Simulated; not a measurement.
CH6GeS2, SMILES S[CH](S)[GeH3], vertical energies of changing the electron count

Computed with the Python package of the program (0.2.0).

At the Python prompt:
```pycon
>>> import dft as az
>>> from ase import Atoms
>>> def energy(molecule, charge=0, unpaired=0):
...     calc = molecule.calculation().basis(gaussian='def2-SVPD').functional('PBE').accuracy('medium')
...     if charge:
...         calc = calc.charge(charge)
...     if unpaired:
...         calc = calc.spin('collinear', total=unpaired)
...     return calc.run(threads=1, backend='cpu').report['free_energy_ev']
...
>>> atoms = Atoms(['S', 'C', 'S', 'Ge', 'H', 'H', 'H', 'H', 'H', 'H'], positions=[
...     [-1.6424, 0.6379, -1.0723],
...     [-0.0979, 0.5281, -0.2344],
...     [1.2045, 0.3856, -1.4748],
...     [-0.0446, -1.0436, 0.8905],
...     [-1.3566, 1.9252, -1.6592],
...     [0.0753, 1.4438, 0.3963],
...     [2.2752, 0.4571, -0.4796],
...     [-0.3166, -2.2912, 0.0077],
...     [-1.2562, -0.9106, 1.977],
...     [1.2423, -1.1835, 1.6517],
... ])
>>> mol = az.Crystal.molecule_from_ase(atoms)
>>> # delta-SCF style differences, no relaxation
>>> parent = energy(mol, 0, 0)

>>> cation = energy(mol, 1, 1)
>>> print(f'E(N)   = {parent:.5f} eV')
E(N)   = -79289.07363 eV
>>> print(f'E(N-1) = {cation:.5f} eV  (1 unpaired)')
E(N-1) = -79280.45700 eV  (1 unpaired)
>>> print(f'vertical ionisation energy {cation - parent:.3f} eV')
vertical ionisation energy 8.617 eV
>>> anion = energy(mol, -1, 1)
>>> print(f'E(N+1) = {anion:.5f} eV  (1 unpaired)')
E(N+1) = -79288.67670 eV  (1 unpaired)
>>> print(f'vertical electron affinity {parent - anion:.3f} eV' + ('' if anion < parent else ' (unbound in this basis)'))
vertical electron affinity -0.397 eV (unbound in this basis)
>>> print(f'fundamental gap IP - EA = {cation + anion - 2 * parent:.3f} eV')
fundamental gap IP - EA = 9.014 eV
```

At this unrelaxed geometry removing an electron costs 8.62 eV and an added one is unbound in this basis (by 0.40 eV).

What to keep in mind:
- The settings weren't tested for convergence.
- The geometry is a force-field or estimated start, not a minimum of this method, and the basis set is short of its limit. All parts are taken at fixed geometry, without zero-point energy. At an unrelaxed start these energies can be a whole eV from those at the minimum, and a small affinity can change sign.
- A negative electron affinity means that the anion is unbound here; its size hangs on the basis and tends to about zero as the basis grows, and so does its part in any gap built on it.
- The whole script took 48 s on 1 thread of Arm Neoverse V2, on a shared host, peak memory 0.42 GiB.

(Lines on the test bed's own set-up are left out of the output.)
